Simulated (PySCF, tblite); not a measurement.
# GeH12N2Si3: geometry, infrared bands and NMR shifts

Aim: predict the infrared bands and NMR shifts of GeH12N2Si3 (`[NH2][GeH2][SiH2]N([SiH3])[SiH3]`).

The runs use tblite 0.8.0 and PySCF 2.14.0, with density-fitted response routines of our own; the level of theory stands in each step. All values are computed, except where a source is named. Atoms are numbered from 0 throughout.

## Step 1: The molecule as given

18 atoms, charge 0, multiplicity 1; geometry from: force field or distance geometry start.

Bonds of the start (Å): N0–Ge1 1.86, Ge1–Si2 2.31, Si2–N3 1.78, N3–Si4 1.81, N3–Si5 1.78, N0–H6 1.03, N0–H7 1.03, Ge1–H8 1.55, Ge1–H9 1.56, Si2–H10 1.46, Si2–H11 1.48, Si4–H12 1.46, Si4–H13 1.48, Si4–H14 1.48, Si5–H15 1.48, Si5–H16 1.48, Si5–H17 1.46.

## Step 2: Relaxing the molecule with GFN2-xTB

What the job is given:

```
{"job": {"kind": "relax", "xc": "GFN2-xTB", "basis": "xTB"}, "charge": 0, "multiplicity": 1}
N      3.636500     0.005200    -0.421500
Ge     2.200800     0.864100     0.397600
Si     0.299400     0.168000    -0.713500
N     -1.119600     0.103500     0.357300
Si    -1.514700    -1.592300     0.858000
Si    -2.552500     0.914800    -0.320600
H      3.272500    -0.846700    -0.877000
H      4.461400    -0.121500     0.187600
H      2.320600     2.399700     0.231500
H      2.122900     0.582600     1.925000
H      0.561500    -1.091400    -1.404400
H      0.032200     1.196500    -1.741500
H     -0.302100    -2.392600     0.758400
H     -2.559100    -2.059900    -0.082200
H     -2.015400    -1.538100     2.245800
H     -3.753900     0.350900     0.342700
H     -2.418600     2.351700     0.004200
H     -2.680500     0.711900    -1.758900
```

Command:

```bash
$ OMP_NUM_THREADS=1 python probes_run.py task.json out
```

One launch serves the whole session: the jobs run in the order shown.

Log:

```text
step      E/eV     max force
  0    -520.57971    1.650
  1    -520.69433    1.234
  2    -520.82500    0.780
  3    -520.86315    0.646
  4    -520.91216    0.335
  5    -520.92976    0.368
  6    -520.97235    0.503
  7    -521.00962    0.550
  8    -521.04432    0.390
  9    -521.06099    0.276
 10    -521.07235    0.294
 11    -521.08190    0.280
 12    -521.09567    0.345
 13    -521.11041    0.349
 14    -521.12324    0.215
 15    -521.13191    0.197
 16    -521.13866    0.169
 17    -521.14520    0.221
 18    -521.15219    0.204
 19    -521.15955    0.227
 20    -521.16644    0.221
 21    -521.17201    0.163
 22    -521.17599    0.175
 23    -521.17868    0.128
 24    -521.18084    0.107
 25    -521.18290    0.093
 26    -521.18538    0.117
 27    -521.18881    0.147
 28    -521.19313    0.182
 29    -521.19730    0.148
 30    -521.20057    0.124
 31    -521.20342    0.150
 32    -521.20692    0.172
 33    -521.21175    0.222
 34    -521.21688    0.228
 35    -521.22056    0.172
 36    -521.22266    0.102
 37    -521.22419    0.092
 38    -521.22611    0.123
 39    -521.22843    0.166
 40    -521.23051    0.135
 41    -521.23187    0.093
 42    -521.23286    0.095
 43    -521.23406    0.149
 44    -521.23559    0.158
 45    -521.23736    0.096
 46    -521.23790    0.056
 47    -521.23843    0.063
 48    -521.23894    0.075
 49    -521.23986    0.079
 50    -521.24104    0.085
 51    -521.24202    0.064
 52    -521.24245    0.035
 53    -521.24263    0.031
 54    -521.24281    0.034
 55    -521.24310    0.037
 56    -521.24345    0.041
 57    -521.24375    0.037
 58    -521.24393    0.024
 59    -521.24404    0.021
 60    -521.24412    0.020
 61    -521.24422    0.025
 62    -521.24432    0.025
 63    -521.24442    0.023
 64    -521.24451    0.016
 65    -521.24457    0.013
 66    -521.24461    0.016
 67    -521.24466    0.017
 68    -521.24475    0.020
 69    -521.24485    0.022
 70    -521.24493    0.016
 71    -521.24497    0.012
 72    -521.24500    0.012
 73    -521.24503    0.013
 74    -521.24508    0.021
 75    -521.24514    0.023
 76    -521.24519    0.016
 77    -521.24523    0.011
 78    -521.24525    0.010
 79    -521.24526    0.012
 80    -521.24528    0.012
 81    -521.24531    0.012
 82    -521.24534    0.012
 83    -521.24536    0.011
 84    -521.24538    0.013
 85    -521.24540    0.013
 86    -521.24542    0.012
 87    -521.24546    0.015
 88    -521.24551    0.020
 89    -521.24557    0.019
 90    -521.24562    0.013
 91    -521.24565    0.011
 92    -521.24567    0.011
 93    -521.24570    0.015
 94    -521.24577    0.019
 95    -521.24586    0.024
 96    -521.24596    0.021
 97    -521.24602    0.014
 98    -521.24605    0.014
 99    -521.24607    0.014
100    -521.24612    0.022
101    -521.24619    0.032
102    -521.24631    0.037
103    -521.24643    0.027
104    -521.24651    0.018
105    -521.24656    0.021
106    -521.24662    0.025
107    -521.24672    0.032
108    -521.24687    0.030
109    -521.24698    0.021
110    -521.24703    0.017
111    -521.24710    0.022
112    -521.24719    0.031
113    -521.24734    0.037
114    -521.24751    0.045
115    -521.24766    0.034
116    -521.24775    0.020
117    -521.24782    0.017
118    -521.24787    0.016
119    -521.24793    0.026
120    -521.24803    0.025
121    -521.24821    0.038
122    -521.24849    0.046
123    -521.24884    0.050
124    -521.24894    0.053
125    -521.24930    0.053
126    -521.24948    0.035
127    -521.24981    0.030
128    -521.25007    0.047
129    -521.25044    0.064
130    -521.25076    0.062
131    -521.25108    0.044
132    -521.25127    0.030
133    -521.25141    0.028
134    -521.25157    0.029
135    -521.25175    0.031
136    -521.25189    0.031
137    -521.25197    0.034
138    -521.25206    0.031
139    -521.25213    0.019
140    -521.25219    0.015
141    -521.25223    0.012
142    -521.25225    0.013
143    -521.25228    0.010
```

Relaxation path: (not every step is listed)

```csv
step,energy from step 0 (eV),largest force (eV/Å)
0,0.0000,1.6504
1,-0.1146,1.2337
2,-0.2453,0.7803
3,-0.2834,0.6458
4,-0.3324,0.3353
5,-0.3501,0.3676
6,-0.3926,0.5029
7,-0.4299,0.5498
8,-0.4646,0.3900
21,-0.5923,0.1635
34,-0.6372,0.2278
47,-0.6587,0.0632
60,-0.6644,0.0199
73,-0.6653,0.0134
86,-0.6657,0.0121
99,-0.6664,0.0136
112,-0.6675,0.0307
125,-0.6696,0.0526
138,-0.6724,0.0308
139,-0.6724,0.0188
140,-0.6725,0.0148
141,-0.6725,0.0122
142,-0.6725,0.0132
143,-0.6726,0.0100
```

Distances of close pairs at the start and the end, largest changes first:

```csv
bond,before (Å),after (Å),change (Å)
N3–Si4,1.812,1.742,-0.069
N3–Si5,1.781,1.741,-0.039
Si2–N3,1.779,1.742,-0.037
N0–Ge1,1.863,1.827,-0.036
Ge1–H8,1.549,1.519,-0.030
Si5–H15,1.484,1.460,-0.023
N0–H7,1.033,1.011,-0.022
N0–H6,1.032,1.011,-0.022
```

The next job starts from the end point, and lists it.

## Step 3: Harmonic vibrations with GFN2-xTB

What the job is given:

```
{"job": {"kind": "ir", "xc": "GFN2-xTB", "basis": "xTB"}, "charge": 0, "multiplicity": 1}
N      3.466974    -0.056917    -0.318409
Ge     1.964408     0.632735     0.459072
Si     0.226885     0.253893    -1.042010
N     -1.261050    -0.138399    -0.225059
Si    -1.280236    -1.407987     0.968251
Si    -2.667189     0.862545    -0.456069
H      3.410034    -1.013189    -0.640286
H      4.338487     0.049178     0.182598
H      2.403922     2.065495     0.707792
H      1.815923     0.108643     1.896495
H      0.551017    -0.881066    -1.922431
H     -0.016631     1.424641    -1.887495
H     -0.058700    -2.195050     0.783705
H     -2.463111    -2.233332     0.726900
H     -1.322407    -0.828791     2.314267
H     -3.815861     0.146069     0.091588
H     -2.481494     2.138047     0.242616
H     -2.819731     1.079802    -1.893183
```

Log:

```text
mode    cm-1     km/mol
  1     -15.8      1.04
  2      15.8      1.24
  3      29.7      0.26
  4      69.5      0.75
  5      94.4      0.86
  6     128.7      0.36
  7     186.9      0.21
  8     192.6      1.88
  9     209.5     27.16
 10     233.6      2.11
 11     346.4     48.70
 12     381.9     13.75
 13     442.3      7.13
 14     504.0     56.51
 15     509.0    197.53
 16     555.6      1.30
 17     560.8      8.41
 18     577.9     46.08
 19     590.1     62.65
 20     601.5     50.61
 21     613.3     63.04
 22     639.0    425.88
 23     662.0     55.41
 24     725.1    271.19
 25     766.4    121.76
 26     767.6      2.01
 27     772.2    176.34
 28     780.1    368.03
 29     785.1    359.86
 30     795.9    804.66
 31     817.5    284.07
 32     826.6     47.71
 33     877.5    165.75
 34     976.7    460.18
 35     981.9    479.23
 36    1509.0     30.53
 37    1715.7    524.10
 38    1866.0    557.70
 39    2157.7    261.39
 40    2215.8     25.28
 41    2220.7    231.40
 42    2228.0    514.15
 43    2233.2    447.36
 44    2255.4    133.71
 45    2267.2    387.62
 46    2277.4    498.76
 47    3416.5      0.90
 48    3440.8      7.24
```

The strongest bands and the atoms that carry them (share of the mass-weighted mode):

```csv
cm⁻¹,km/mol,atoms
796,804.7,"H17 20 %, H16 20 %, H12 13 %, H13 12 %"
977,460.2,"N3 76 %, Si2 10 %"
982,479.2,"N3 77 %, Si5 11 %"
1716,524.1,H9 95 %
1866,557.7,H8 95 %
2228,514.1,"H14 44 %, H16 35 %, H11 13 %"
2233,447.4,"H12 61 %, H11 32 %"
2277,498.8,"H15 83 %, H13 12 %"
```

## Step 4: Nuclear shieldings: PBE0/pcSseg-1

Settings changed since step 3:

```diff
@@ -1,2 +1,2 @@
-{"job": {"kind": "ir", "xc": "GFN2-xTB", "basis": "xTB"}, "charge": 0, "multiplicity": 1}
+{"job": {"kind": "nmr", "xc": "PBE0", "basis": "pcSseg-1"}, "charge": 0, "multiplicity": 1}
 N      3.466974    -0.056917    -0.318409
```

Level: GIAO PBE0/pcSseg-1 NMR shielding, non-relativistic, gas phase.

Log:

```text
coarse grid: 66560 points
cycle   1  E = -3061.1132630240  dE = -4.235e-01  |g| = 1.018e+00  |ddm| = 3.916e+00
cycle   2  E = -3060.9831544319  dE =  1.301e-01  |g| = 1.237e+00  |ddm| = 1.392e+00
cycle   3  E = -3061.2158491962  dE = -2.327e-01  |g| = 1.928e-01  |ddm| = 1.037e+00
cycle   4  E = -3061.2235906429  dE = -7.741e-03  |g| = 5.902e-02  |ddm| = 2.005e-01
cycle   5  E = -3061.2240284798  dE = -4.378e-04  |g| = 1.450e-02  |ddm| = 5.110e-02
cycle   6  E = -3061.2240686356  dE = -4.016e-05  |g| = 4.425e-03  |ddm| = 1.389e-02
cycle   7  E = -3061.2240722164  dE = -3.581e-06  |g| = 9.657e-04  |ddm| = 4.407e-03
final grid: 135264 points
cycle   8  E = -3061.2240820127  dE =  3.257e-08  |g| = 1.280e-03  |ddm| = 3.730e-03
cycle   9  E = -3061.2240815414  dE =  4.713e-07  |g| = 1.992e-03  |ddm| = 3.094e-03
cycle  10  E = -3061.2240823541  dE = -8.127e-07  |g| = 1.736e-04  |ddm| = 1.793e-03
cycle  11  E = -3061.2240823596  dE = -5.516e-09  |g| = 3.544e-05  |ddm| = 1.611e-04
cycle  12  E = -3061.2240823598  dE = -1.828e-10  |g| = 4.804e-06  |ddm| = 3.511e-05
converged SCF energy = -3061.2240823598

GIAO shielding tensors (ppm)
atom      isotropic    diamagn.    paramagn.     s11        s22        s33       span
  0 N      277.814     317.269     -39.455    235.056    263.916    334.469     99.413
  1 Ge    1498.870    2759.705   -1260.834   1352.602   1465.401   1678.608    326.007
  2 Si     384.495     881.561    -497.065    338.165    357.876    457.444    119.279
  3 N      295.047     332.733     -37.686    288.413    293.107    303.622     15.210
  4 Si     394.470     880.753    -486.283    354.122    370.482    458.805    104.684
  5 Si     394.460     879.746    -485.286    349.985    366.841    466.554    116.569
  6 H       32.460      32.656      -0.197     23.258     29.790     44.330     21.072
  7 H       32.255      29.330       2.925     22.967     27.694     46.104     23.137
  8 H       26.959      30.421      -3.462     20.383     22.615     37.880     17.497
  9 H       26.311      31.428      -5.117     19.704     22.217     37.012     17.308
 10 H       26.573      30.417      -3.843     22.128     26.162     31.430      9.302
 11 H       26.487      30.256      -3.769     22.339     26.371     30.750      8.411
 12 H       26.904      30.971      -4.067     23.026     26.930     30.755      7.730
 13 H       26.957      29.754      -2.797     23.201     25.052     32.618      9.418
 14 H       26.973      30.449      -3.476     23.745     24.716     32.458      8.713
 15 H       27.012      28.772      -1.760     23.239     25.606     32.191      8.952
 16 H       26.976      29.324      -2.348     22.967     25.338     32.623      9.657
 17 H       26.930      28.818      -1.888     23.151     25.197     32.443      9.292
```

Run time: 1.7 min. Hardware: 1 thread of Intel Xeon at 2.50GHz, shared host; peak memory 0.87 GiB.

Shifts follow as δ = σ(reference) − σ, with reference shieldings (ppm) from runs at the same level and on the same kind of geometry: ¹H TMS 31.72, ²⁹Si TMS 349.2, ¹⁵N NH3 267.7, ⁷³Ge GeMe4 1331. The references are single molecules in the gas phase, so shifts against H2O, NH3, PH3, H3PO4 or CFCl3 are not on the usual liquid scales and can be off by tens of ppm. Atoms listed in one row are averaged.

```csv
atoms,environment,σ (ppm),δ (ppm)
"H10, H11","hydrogen on a silicon bonded to Ge, N",26.53,5.19
"H8, H9","hydrogen on a germanium bonded to N, Si",26.64,5.08
"H12, H13, H14, H15, H16, H17",hydrogen on a silicon bonded to N,26.96,4.76
"H6, H7",hydrogen on a nitrogen bonded to Ge,32.36,-0.64
N0,"nitrogen bonded to Ge, 2 H",277.8,-10.1
N3,nitrogen bonded to 3 Si,295.0,-27.3
Ge1,"germanium bonded to N, Si, 2 H",1499,-168
Si2,"silicon bonded to Ge, N, 2 H",384.5,-35.3
"Si4, Si5","silicon bonded to N, 3 H",394.5,-45.3
```

The run also stored atomic charges by several schemes (e):

```csv
atoms,Mulliken,IAO,Hirshfeld,ESP fit
N0,-0.67,-0.81,-0.33,-0.96
Ge1,0.15,0.46,0.27,0.44
Si2,0.68,0.62,0.29,0.28
N3,-1.09,-1.04,-0.35,-0.50
"Si4, Si5",0.64,0.74,0.35,0.46
```

Mayer bond orders: N0–Ge1 0.93, Ge1–Si2 0.89, Si2–N3 0.87, N3–Si4 0.88, N3–Si5 0.89.

## Step 5: Outcome

```
                                                                quantity                        value
                               strongest single infrared mode (GFN2-xTB)         796 cm⁻¹, 805 km/mol
                                            zero-point energy (GFN2-xTB)                68.4 kcal/mol
  ¹H shifts against TMS (PBE0/pcSseg-1, means over atoms taken as alike)  5.19, 5.08, 4.76, -0.64 ppm
                                  ¹⁵N shifts against NH3 (PBE0/pcSseg-1)             -10.1, -27.3 ppm
                               ⁷³Ge shifts against GeMe4 (PBE0/pcSseg-1)                     -168 ppm
²⁹Si shifts against TMS (PBE0/pcSseg-1, means over atoms taken as alike)             -35.3, -45.3 ppm
```

The optimisation took 143 steps and gained 0.673 eV; among the close pairs (by a distance rule), N3–Si4 changed most, from 1.812 to 1.742 Å. The lowest mode is slightly imaginary (16i cm⁻¹), a soft motion within the noise of the Hessian, so the minimum is not strictly shown. The strongest single mode, at 796 cm⁻¹, is spread over many atoms; the largest shares are those of H17, H16. Unscaled tight-binding wavenumbers are off by several per cent, some by more. Its intensities can rank the bands wrongly. At PBE0/pcSseg-1: The largest span, 326 ppm, is at Ge1, where the paramagnetic term is -1261 ppm. Spin-orbit coupling is left out, which matters for shieldings and couplings at and beside the heavy atoms.
